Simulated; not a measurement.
# PBE0/def2-SVP run of C2H3N3 (1H-1,2,4-triazole)

What is the electronic atomisation energy of C2H3N3 (1H-1,2,4-triazole) at PBE0/def2-SVP? 

Program for the calculation: unnamed code.

53 further runs of the same task are left out: 53 set aside as unsound or not needed. Runs told in other sessions of the task aren't counted.

### Step 1. The structure to begin with

C2H3N3: 8 atoms, total charge 0, spin state singlet. SMILES: `c1nc[nH]n1`. Geometry: relaxed at PBE0-D4/def2-TZVP.

Bond lengths: C1–N2 1.355 Å, N2–C3 1.313 Å, C3–N4 1.340 Å, C1–N5 1.316 Å, N4–N5 1.340 Å, C1–H6 1.079 Å, C3–H7 1.080 Å, N4–H8 1.005 Å. Some angles: C1–N2–C3 102.7°, N2–C1–N5 115.0°, N2–C3–N4 109.8°, C3–N4–N5 110.5°, C1–N5–N4 102.0°, N2–C1–H6 123.3°, N5–C1–H6 121.6°, N2–C3–H7 126.7°, N4–C3–H7 123.6°, C3–N4–H8 129.4°.

### Step 2. The energy at PBE0/def2-SVP

File input.yaml:

```yaml
crystal:
  periodic: [false, false, false]
  atoms:
    - symbol: C
      position_ang: [-0.530960, 1.103010, -0.164660]
    - symbol: "N"
      position_ang: [0.765900, 0.955480, 0.199070]
    - symbol: C
      position_ang: [0.902380, -0.348850, 0.256780]
    - symbol: "N"
      position_ang: [-0.258410, -0.940460, -0.057820]
    - symbol: "N"
      position_ang: [-1.193820, -0.021370, -0.332430]
    - symbol: H
      position_ang: [-1.000220, 2.063970, -0.309960]
    - symbol: H
      position_ang: [1.798670, -0.892590, 0.514800]
    - symbol: H
      position_ang: [-0.483540, -1.919190, -0.105790]
basis:
  gaussian: {orbitals: def2-SVP}
hamiltonian: {xc: {name: PBE0}}
accuracy: high
output: {orbitals: {seedname: orbitals}}
```

The run is started by

```sh
$ dft run input.yaml --threads 1 --pin off --max-ram 3480MiB --events-out events.jsonl --progress --plain --runs-dir runs
```

What it wrote:

```text
Warning: RAYON_NUM_THREADS=1 ignored (pool sized by the plan → 1); use --threads N
Functional definition: PBE0
  name "PBE0"
  parameter a = 0.25
  parameter kappa = 0.804
  parameter beta = 0.06672455060314922
  exchange = (1 - a)*pbe_x(kappa = kappa, mu = beta*pi^2/3) + a*exact_x
  correlation = pbe_c(beta = beta)
2085 factors; integrals over basis functions are off by at most 3.4e-9 eV
mean field evaluation 1: about -6575.9049 eV, gradient 3.9e1 eV
mean field evaluation 2: about -6574.8494 eV, gradient 4.6e1 eV
mean field evaluation 4: about -6579.4930 eV, gradient 2.9e0 eV
mean field evaluation 8: about -6579.8159 eV, gradient 1.7e-1 eV
mean field evaluation 16: about -6579.8160 eV, gradient 4.2e-5 eV
mean field -6579.81602960 eV, -241.8037791283 hartree, gradient 3.9e-8 eV, S^2 0.000000; 0 other end points of the search recorded, 0 dependent functions left out
reference -6579.81603151 eV, -241.8037791986 hartree; 18, 18 occupied and 67, 67 virtual orbitals, 2085 factors
Total energy: -6579.81603151 eV, -241.8037791986 hartree
```

It took 6.6 s on 1 thread of Arm Neoverse V1, shared host; peak memory 0.27 GiB.

### Step 3. The C atom, same level

File run.yaml:

```yaml
basis:
  gaussian:
    orbitals: def2-SVP
crystal:
  periodic: [false, false, false]
  atoms:
    - symbol: C
      position_ang: [0.000000, 0.000000, 0.000000]
total_charge: 0
magnetization:
  spin_polarized: true
  initial_magnetization: 2
hamiltonian:
  xc: {name: PBE0}
accuracy: high
```

Run the same way, it converges to -37.76066 Eh (log not shown).

### Step 4. The H atom at the same level

File input.yaml:

```yaml
crystal:
  periodic: [false, false, false]
  atoms:
    - {symbol: H, position_ang: [0.000000, 0.000000, 0.000000]}
basis:
  gaussian:
    orbitals: def2-SVP
magnetization:
  spin_polarized: true
  initial_magnetization: 1
hamiltonian:
  xc: pbe0
accuracy: high
```

The run is started by

```sh
$ dft run input.yaml --threads 1 --pin off --max-ram 3480MiB --events-out events.jsonl --progress --plain --runs-dir runs
```

What it wrote, cut to the lines that bear on the results:

```text
Warning: RAYON_NUM_THREADS=1 ignored (pool sized by the plan → 1); use --threads N
[... 7 set-up lines as earlier in the session ...]
15 factors; integrals over basis functions are off by at most 8.9e-10 eV
mean field evaluation 1: about -13.6123 eV, gradient 3.3e-1 eV
mean field evaluation 2: about -13.6122 eV, gradient 3.3e-1 eV
mean field evaluation 4: about -13.6136 eV, gradient 4.5e-6 eV
mean field evaluation 8: about -13.6136 eV, gradient 1.3e-10 eV
mean field -13.61360498 eV, -0.5002907553 hartree, gradient 2.2e-10 eV, S^2 0.750000; 0 other end points of the search recorded, 0 dependent functions left out
reference -13.61360633 eV, -0.5002908051 hartree; 1, 0 occupied and 4, 5 virtual orbitals, 15 factors
Total energy: -13.61360633 eV, -0.5002908051 hartree
```

Run time: 0.12 s. Hardware: 1 thread of Arm Neoverse V1, shared host.

### Step 5. The N atom, same level

File run.yaml:

```yaml
crystal:
  periodic: [false, false, false]
  atoms:
    - {symbol: "N", position_ang: [0.000000, 0.000000, 0.000000]}
basis:
  gaussian: {orbitals: def2-SVP}
magnetization: {spin_polarized: true, initial_magnetization: 3}
hamiltonian: {xc: {name: PBE0}}
accuracy: high
```

Run the same way, it converges to -54.47898 Eh (log not shown).

### Step 6. Outcome

At PBE0/def2-SVP:

| quantity | value |
| --- | --- |
| molecule: total energy | -241.80378 Eh |
| molecule: HOMO energy | -7.88 eV |
| molecule: LUMO energy | 0.24 eV |
| molecule: HOMO–LUMO gap | 8.12 eV |
| C atom: total energy | -37.76066 Eh |
| C atom: ⟨S²⟩ | 2.002 |
| H atom: total energy | -0.50029 Eh |
| H atom: ⟨S²⟩ | 0.750 |
| N atom: total energy | -54.47898 Eh |
| N atom: ⟨S²⟩ | 3.753 |
| electronic atomisation energy | 36.590 eV |

**Reading.** Taking the molecule apart into free atoms costs 36.59 eV (3530 kJ/mol), before zero-point energy and without spin-orbit coupling.
